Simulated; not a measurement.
# TeW: a scan of the volume

The task, for TeW: follow energy and moments against volume.

Method: DFT PBEsol, scalar-relativistic, plane waves, PAW.

2 further runs of the same task are left out: 2 set aside as unsound or not needed. Runs told in other sessions of the task aren't counted.

## Step 1: The system as given

It takes space group F-43m (No. 216, cubic). Conventional cell: a = 6.048 Å, b = 6.048 Å, c = 6.048 Å, α = 90.00°, β = 90.00°, γ = 90.00°. Around W (site symmetry -43m) lie 4 Te at 2.62 Å. Te (site symmetry -43m) has 4 W at 2.62 Å in its first shell of neighbours.

Structure file:

```xyz
2
Lattice="0.0000 3.0242 3.0242 3.0242 0.0000 3.0242 3.0242 3.0242 0.0000" Properties=species:S:1:pos:R:3 pbc="T T T"
W     0.0000    0.0000    0.0000
Te    1.5121    1.5121    1.5121
```

It is the result of an earlier relaxation at this level (volume 27.66 Å³/atom; gap on the mesh: none (metal), site moments up to 0.9 μB).

The structure is invented: a known structure type filled with these elements, not a reported compound.

## Step 2: V/V0 = 0.8, start: antiferromagnetic, doubled cell, propagation vector (0, 1/2, 1/2)

File input.yaml:

```yaml
crystal:
  lattice:
    - [0.0, 2.8073967818, 2.8073967818]
    - [5.6147935635, 2.8073967818, 2.8073967818]
    - [5.6147935635, 5.6147935635, 0.0]
  atoms:
    - { symbol: W, position: [0.0, 1.0, 1.0], spin: 1.0 }
    - { symbol: Te, position: [0.25, 0.25, 0.0] }
    - { symbol: W, position: [0.0, 1.0, 0.5], spin: -1.0 }
    - { symbol: Te, position: [0.25, 0.25, 0.5] }
basis:
  ecutwfc: 420
kpoints:
  mp_grid: { grid: [12, 12, 6] }
hamiltonian:
  xc: pbesol
scf:
  occupations: { method: gaussian, width: 0.1 }
  lower_state_search: "off"
output:
  forces: true
  stress: true
  eigenvalues: true
  populations: true
magnetization:
  spin_polarized: true
```

The run is started by

```console
dft run input.yaml --threads 1 --pin off --max-ram 2560MiB --backend cpu --events-out ev --progress --plain --runs-dir out
```

The log of the run, shortened:

```text
Warning: RAYON_NUM_THREADS=1 ignored (pool sized by the plan → 1); use --threads N
[...]
Pseudopotentials: kind: paw
Pseudopotential: W, paw, valence charge 14, recommended cutoff 420 eV (normal), W.paw
Pseudopotential: Te, paw, valence charge 16, recommended cutoff 420 eV (normal), Te.paw
Functional definition: PBEsol
[...]
Crystal: 4 atoms, lattice volume = 88.506 Å³
Basis set: ecut = 420 eV, 1739 PW (Γ), exchange–correlation on 54×96×108 points (8 copies of the dense FFT grid, shifted against one another)
Bands: 38, of which v1, the nominal top of the filled ones, is band 30 counted from 1 (29 counted from 0)
Symmetry: 8 space group operations
Space group: P-4m2 (ITA 115), of the structure as read, at distance tolerance 4.5e-5 Å
Magnetic group: BNS 115.290 (UNI 950), of the structure as read, at distance tolerance 4.5e-5 Å
k-points: 100 of 864 (time reversal used)
[...]
Starting moments: Σ|m| = 2 μB on 2 of 4 sites
Starting magnetic order: antiferromagnet; a translation exchanges its spin sublattices: spin-degenerate at every k-point
[...]
SCF iter   1: F=—  HF=-34308.453090 eV  |F-HF|=—  |Δ(HF+E_count)|=         —  Δρ=3.02e-2 (↑3.02e-2 ↓3.02e-2)  dr2=2.26e0  dr2_m=3.36e-1  M=0.000 μB ∫|m|=1.126 μB  β_m=0.30  ethr=3.10e-3  ⟨swp⟩=6.4  Hψ=17863  notcnv=0  defer=26
[...]
spin=Collinear: Kerker preconditioning applied to the charge; magnetization (m = ρ↑ − ρ↓) channel mixes plain (no charge-response kernel on spin).
[...]
WARN: the starting moments were not kept: the SCF closed with an absolute magnetisation of 1.5e-5 μB, where they sum to 2 μB in size (2 sites). That is at most 0.1 of that sum. Measured as dr2_m measures the in/out step, that magnetisation stands 2.9e-11 eV from none, at or under the [...]
SCF converged after 19 iterations
Magnetization: 0.0000 μB (30.0000 up, 30.0000 down)
Absolute magnetization: 0.0000 μB (∫|ρ↑−ρ↓|, with the PAW one-centre terms)
Spin contamination: 0.0000 ħ² per cell (⟨S²⟩ above its minimum at these occupations)
Per-site moments (μB) at R_I (Å): [(4.640098786589732e-6, 1.0029017342489521), (1.6633628421539908e-16, 1.0029017342489521), (-4.640098786589732e-6, 1.0029017342489521), (-1.6633623020778532e-16, 1.0029017342489521)]
Free energy (F): -34307.988307 eV
[...]
E sigma→0 (E₀):  -34307.973083 eV
Entropy (-TS):   -0.030449 eV (-7.612 meV/atom)
Fermi energy:    15.092069 eV
[...]
--- Forces (eV/Å), atoms counted from 1 ---
  atom   1  W      0.00000000    -0.00000000    -0.00000000
  atom   2  Te    -0.00000000     0.00000000     0.00000000
  atom   3  W      0.00000000    -0.00000000    -0.00000000
  atom   4  Te     0.00000000     0.00000000     0.00000000
[...]
--- Stress (GPa, compression-positive) ---
       35.603335      -0.000000      -0.000000
       -0.000000      35.603321       0.000000
       -0.000000       0.000000      35.603321
  P = ⅓ Tr σ = 35.6033 GPa (356.033 kbar)
--- Band table (eV; the first three rows and the last of 200) ---
[...]
--- Löwdin populations: 4 sites ---
  site symbol       q [e]    m [muB]
     0      W     14.3521     0.0000
     1     Te     15.4369     0.0000
     2      W     14.3521    -0.0000
     3     Te     15.4369     0.0000
  spilling = 0.007034 (of n_electrons = 60.000000)
```

Wall time 93 s (1 thread of Arm Neoverse V1, shared host); peak memory 0.62 GiB.

Result: -8576.9933 eV/atom at zero smearing, pressure 35.60 GPa and no gap on the mesh. The moments have vanished. The log warns that the starting moments were lost.

## Step 3: V/V0 = 0.86, start: antiferromagnetic, doubled cell, propagation vector (0, 1/2, 1/2)

input.yaml, as its differences from that of step 2:

```diff
@@ -2,5 +2,5 @@
   lattice:
-    - [0.0, 2.8073967818, 2.8073967818]
-    - [5.6147935635, 2.8073967818, 2.8073967818]
-    - [5.6147935635, 5.6147935635, 0.0]
+    - [0.0, 2.8758967221, 2.8758967221]
+    - [5.7517934443, 2.8758967221, 2.8758967221]
+    - [5.7517934443, 5.7517934443, 0.0]
   atoms:
```

The run is started by

```console
dft run input.yaml --threads 1 --pin off --max-ram 2560MiB --backend cpu --events-out ev --progress --plain --runs-dir out
```

The log of the run, shortened:

```text
[...]
SCF converged after 17 iterations
Magnetization: 0.0000 μB (30.0000 up, 30.0000 down)
Absolute magnetization: 1.1832 μB (∫|ρ↑−ρ↓|, with the PAW one-centre terms)
Spin contamination: 0.3689 ħ² per cell (⟨S²⟩ above its minimum at these occupations)
Per-site moments (μB) at R_I (Å): [(0.3602199977261163, 1.0273723432614936), (-3.3287699374994e-17, 1.0273723432614936), (-0.3602199977261163, 1.0273723432614936), (2.6487981917871268e-17, 1.0273723432614936)]
Free energy (F): -34309.129077 eV
[...]
E sigma→0 (E₀):  -34309.114027 eV
Entropy (-TS):   -0.030098 eV (-7.525 meV/atom)
Fermi energy:    13.819053 eV
[...]
--- Forces (eV/Å), atoms counted from 1 ---
  atom   1  W     -0.00000000     0.00000000     0.00000000
  atom   2  Te     0.00000000     0.00000000     0.00000000
  atom   3  W     -0.00000000     0.00000000     0.00000000
  atom   4  Te    -0.00000000     0.00000000     0.00000000
[...]
--- Stress (GPa, compression-positive) ---
       20.631350      -0.000000      -0.000000
       -0.000000      20.382455       0.000000
        0.000000       0.000000      20.382455
  P = ⅓ Tr σ = 20.4654 GPa (204.654 kbar)
--- Band table (eV; the first three rows and the last of 200) ---
[...]
--- Löwdin populations: 4 sites ---
  site symbol       q [e]    m [muB]
     0      W     14.2465     0.5967
     1     Te     15.5374     0.0000
     2      W     14.2465    -0.5967
     3     Te     15.5374     0.0000
  spilling = 0.007203 (of n_electrons = 60.000000)
```

It took 100 s on 1 thread of Arm Neoverse V1, shared host; peak memory 0.61 GiB.

Result: -8577.2785 eV/atom at zero smearing, pressure 20.47 GPa and no gap on the mesh. Site moments in spheres: W +0.36, W -0.36 μB; cell moment 0.00 μB.

## Step 4: V/V0 = 0.92, start: antiferromagnetic, doubled cell, propagation vector (0, 1/2, 1/2)

input.yaml, as its differences from that of step 3:

```diff
@@ -2,5 +2,5 @@
   lattice:
-    - [0.0, 2.8758967221, 2.8758967221]
-    - [5.7517934443, 2.8758967221, 2.8758967221]
-    - [5.7517934443, 5.7517934443, 0.0]
+    - [0.0, 2.9412802799, 2.9412802799]
+    - [5.8825605597, 2.9412802799, 2.9412802799]
+    - [5.8825605597, 5.8825605597, 0.0]
   atoms:
```

The run is started by

```console
dft run input.yaml --threads 1 --pin off --max-ram 2560MiB --backend cpu --events-out ev --progress --plain --runs-dir out
```

The log of the run, shortened:

```text
Warning: RAYON_NUM_THREADS=1 ignored (pool sized by the plan → 1); use --threads N
[...]
[... 4 set-up lines as earlier in the session ...]
[...]
Crystal: 4 atoms, lattice volume = 101.782 Å³
Basis set: ecut = 420 eV, 1947 PW (Γ), FFT grids on a1, a2−a3, −a1+a2, exchange–correlation on 60×60×80 points (8 copies of the dense FFT grid, shifted against one another)
Bands: 38, of which v1, the nominal top of the filled ones, is band 30 counted from 1 (29 counted from 0)
[... 1 set-up line as earlier in the session ...]
Space group: P-4m2 (ITA 115), of the structure as read, at distance tolerance 4.7e-5 Å
Magnetic group: BNS 115.290 (UNI 950), of the structure as read, at distance tolerance 4.7e-5 Å
k-points: 100 of 864 (time reversal used)
[...]
Free energy (F): -34309.740255 eV
[...]
E sigma→0 (E₀):  -34309.727399 eV
Entropy (-TS):   -0.025713 eV (-6.428 meV/atom)
Fermi energy:    12.696974 eV
[...]
--- Forces (eV/Å), atoms counted from 1 ---
  atom   1  W     -0.00000000     0.00000000    -0.00000000
  atom   2  Te    -0.00000000     0.00000000    -0.00000000
  atom   3  W     -0.00000000     0.00000000    -0.00000000
  atom   4  Te     0.00000000     0.00000000    -0.00000000
[...]
--- Stress (GPa, compression-positive) ---
        9.747608       0.000000       0.000000
        0.000000       9.577955       0.000000
        0.000000       0.000000       9.577955
  P = ⅓ Tr σ = 9.6345 GPa (96.345 kbar)
--- Band table (eV; the first three rows and the last of 200) ---
[...]
--- Löwdin populations: 4 sites ---
  site symbol       q [e]    m [muB]
     0      W     14.1548     0.8784
     1     Te     15.6259    -0.0000
     2      W     14.1548    -0.8784
     3     Te     15.6259    -0.0000
  spilling = 0.007311 (of n_electrons = 60.000000)
```

Run time: 99 s. Hardware: 1 thread of Arm Neoverse V1, shared host; peak memory 0.64 GiB.

Read-out: -8577.4318 eV/atom at zero smearing, pressure 9.63 GPa and no gap on the mesh. Site moments in spheres: W +0.55, W -0.55 μB; cell moment 0.00 μB.

## Step 5: V/V0 = 0.96, start: antiferromagnetic, doubled cell, propagation vector (0, 1/2, 1/2)

input.yaml, as its differences from that of step 4:

```diff
@@ -2,5 +2,5 @@
   lattice:
-    - [0.0, 2.9412802799, 2.9412802799]
-    - [5.8825605597, 2.9412802799, 2.9412802799]
-    - [5.8825605597, 5.8825605597, 0.0]
+    - [0.0, 2.9833042472, 2.9833042472]
+    - [5.9666084945, 2.9833042472, 2.9833042472]
+    - [5.9666084945, 5.9666084945, 0.0]
   atoms:
```

The run is started by

```console
dft run input.yaml --threads 1 --pin off --max-ram 2560MiB --backend cpu --events-out ev --progress --plain --runs-dir out
```

The log of the run, shortened:

```text
Warning: RAYON_NUM_THREADS=1 ignored (pool sized by the plan → 1); use --threads N
[...]
[... 4 set-up lines as earlier in the session ...]
[...]
Crystal: 4 atoms, lattice volume = 106.207 Å³
Basis set: ecut = 420 eV, 2071 PW (Γ), FFT grids on a1, a2−a3, −a1+a2, exchange–correlation on 60×60×80 points (8 copies of the dense FFT grid, shifted against one another)
Bands: 38, of which v1, the nominal top of the filled ones, is band 30 counted from 1 (29 counted from 0)
[... 2 set-up lines as earlier in the session ...]
Magnetic group: BNS 115.290 (UNI 950), of the structure as read, at distance tolerance 4.7e-5 Å
k-points: 100 of 864 (time reversal used)
[...]
Free energy (F): -34309.928436 eV
[...]
E sigma→0 (E₀):  -34309.915890 eV
Entropy (-TS):   -0.025093 eV (-6.273 meV/atom)
Fermi energy:    12.025099 eV
[...]
--- Forces (eV/Å), atoms counted from 1 ---
  atom   1  W     -0.00000000     0.00000000    -0.00000000
  atom   2  Te     0.00000000    -0.00000000     0.00000000
  atom   3  W      0.00000000     0.00000000    -0.00000000
  atom   4  Te    -0.00000000    -0.00000000     0.00000000
[...]
--- Stress (GPa, compression-positive) ---
        4.260655      -0.000000      -0.000000
       -0.000000       4.168778       0.000000
        0.000000       0.000000       4.168778
  P = ⅓ Tr σ = 4.1994 GPa (41.994 kbar)
--- Band table (eV; the first three rows and the last of 200) ---
[...]
--- Löwdin populations: 4 sites ---
  site symbol       q [e]    m [muB]
     0      W     14.0996     1.0382
     1     Te     15.6796    -0.0000
     2      W     14.0996    -1.0382
     3     Te     15.6796    -0.0000
  spilling = 0.007358 (of n_electrons = 60.000000)
```

Wall time 90 s (1 thread of Arm Neoverse V1, shared host); peak memory 0.65 GiB.

Read-out: -8577.4790 eV/atom at zero smearing, pressure 4.20 GPa and no gap on the mesh. Site moments in spheres: W +0.66, W -0.66 μB; cell moment 0.00 μB.

## Step 6: V/V0 = 1.04, start: antiferromagnetic, doubled cell, propagation vector (0, 1/2, 1/2)

input.yaml, as its differences from that of step 5:

```diff
@@ -2,5 +2,5 @@
   lattice:
-    - [0.0, 2.9833042472, 2.9833042472]
-    - [5.9666084945, 2.9833042472, 2.9833042472]
-    - [5.9666084945, 5.9666084945, 0.0]
+    - [0.0, 3.0639728675, 3.0639728675]
+    - [6.1279457351, 3.0639728675, 3.0639728675]
+    - [6.1279457351, 6.1279457351, 0.0]
   atoms:
```

The run is started by

```console
dft run input.yaml --threads 1 --pin off --max-ram 2560MiB --backend cpu --events-out ev --progress --plain --runs-dir out
```

The log of the run, shortened:

```text
[...]
SCF converged after 16 iterations
Magnetization: 0.0000 μB (30.0000 up, 30.0000 down)
Absolute magnetization: 2.7161 μB (∫|ρ↑−ρ↓|, with the PAW one-centre terms)
Spin contamination: 1.0797 ħ² per cell (⟨S²⟩ above its minimum at these occupations)
Per-site moments (μB) at R_I (Å): [(0.8867572610222485, 1.0945598151634242), (1.2479649086169152e-16, 1.0945598151634244), (-0.8867572610222487, 1.0945598151634244), (-1.1890109853540974e-16, 1.0945598151634242)]
Free energy (F): -34309.930527 eV
[...]
E sigma→0 (E₀):  -34309.918168 eV
Entropy (-TS):   -0.024717 eV (-6.179 meV/atom)
Fermi energy:    10.842149 eV
[...]
--- Forces (eV/Å), atoms counted from 1 ---
  atom   1  W      0.00000000     0.00000000     0.00000000
  atom   2  Te     0.00000000     0.00000000    -0.00000000
  atom   3  W      0.00000000     0.00000000     0.00000000
  atom   4  Te    -0.00000000     0.00000000    -0.00000000
[...]
--- Stress (GPa, compression-positive) ---
       -3.567406      -0.000000      -0.000000
       -0.000000      -3.499244      -0.000000
       -0.000000      -0.000000      -3.499244
  P = ⅓ Tr σ = -3.5220 GPa (-35.220 kbar)
--- Band table (eV; the first three rows and the last of 200) ---
[...]
--- Löwdin populations: 4 sites ---
  site symbol       q [e]    m [muB]
     0      W     13.9998     1.3524
     1     Te     15.7781    -0.0000
     2      W     13.9998    -1.3524
     3     Te     15.7781    -0.0000
  spilling = 0.007404 (of n_electrons = 60.000000)
```

Wall time 98 s (1 thread of Arm Neoverse V1, shared host); peak memory 0.73 GiB.

Read-out: -8577.4795 eV/atom at zero smearing, pressure -3.52 GPa and no gap on the mesh. Site moments in spheres: W +0.89, W -0.89 μB; cell moment 0.00 μB.

## Step 7: V/V0 = 1.1, start: antiferromagnetic, doubled cell, propagation vector (0, 1/2, 1/2)

input.yaml, as its differences from that of step 6:

```diff
@@ -2,5 +2,5 @@
   lattice:
-    - [0.0, 3.0639728675, 3.0639728675]
-    - [6.1279457351, 3.0639728675, 3.0639728675]
-    - [6.1279457351, 6.1279457351, 0.0]
+    - [0.0, 3.1217972745, 3.1217972745]
+    - [6.243594549, 3.1217972745, 3.1217972745]
+    - [6.243594549, 6.243594549, 0.0]
   atoms:
```

The run is started by

```console
dft run input.yaml --threads 1 --pin off --max-ram 2560MiB --backend cpu --events-out ev --progress --plain --runs-dir out
```

The log of the run, shortened:

```text
[...]
SCF converged after 15 iterations
Magnetization: 0.0000 μB (30.0000 up, 30.0000 down)
Absolute magnetization: 3.2168 μB (∫|ρ↑−ρ↓|, with the PAW one-centre terms)
Spin contamination: 1.2737 ħ² per cell (⟨S²⟩ above its minimum at these occupations)
Per-site moments (μB) at R_I (Å): [(1.0693014203019242, 1.1152167448875843), (7.926242284290481e-17, 1.1152167448875843), (-1.0693014203019242, 1.1152167448875843), (-8.642310041264975e-17, 1.1152167448875843)]
Free energy (F): -34309.701631 eV
[...]
E sigma→0 (E₀):  -34309.689039 eV
Entropy (-TS):   -0.025185 eV (-6.296 meV/atom)
Fermi energy:    10.077575 eV
[...]
--- Forces (eV/Å), atoms counted from 1 ---
  atom   1  W      0.00000000     0.00000000    -0.00000000
  atom   2  Te    -0.00000000    -0.00000000    -0.00000000
  atom   3  W      0.00000000     0.00000000    -0.00000000
  atom   4  Te     0.00000000     0.00000000    -0.00000000
[...]
--- Stress (GPa, compression-positive) ---
       -7.372930      -0.000000       0.000000
       -0.000000      -7.236173       0.000000
        0.000000       0.000000      -7.236173
  P = ⅓ Tr σ = -7.2818 GPa (-72.818 kbar)
--- Band table (eV; the first three rows and the last of 200) ---
[...]
--- Löwdin populations: 4 sites ---
  site symbol       q [e]    m [muB]
     0      W     13.9327     1.5935
     1     Te     15.8457    -0.0000
     2      W     13.9327    -1.5935
     3     Te     15.8457    -0.0000
  spilling = 0.007387 (of n_electrons = 60.000000)
```

It took 98 s on 1 thread of Arm Neoverse V1, shared host; peak memory 0.75 GiB.

Result: -8577.4223 eV/atom at zero smearing, pressure -7.28 GPa and no gap on the mesh. Site moments in spheres: W +1.07, W -1.07 μB; cell moment 0.00 μB.

(Part 1 of 2 ends here.)
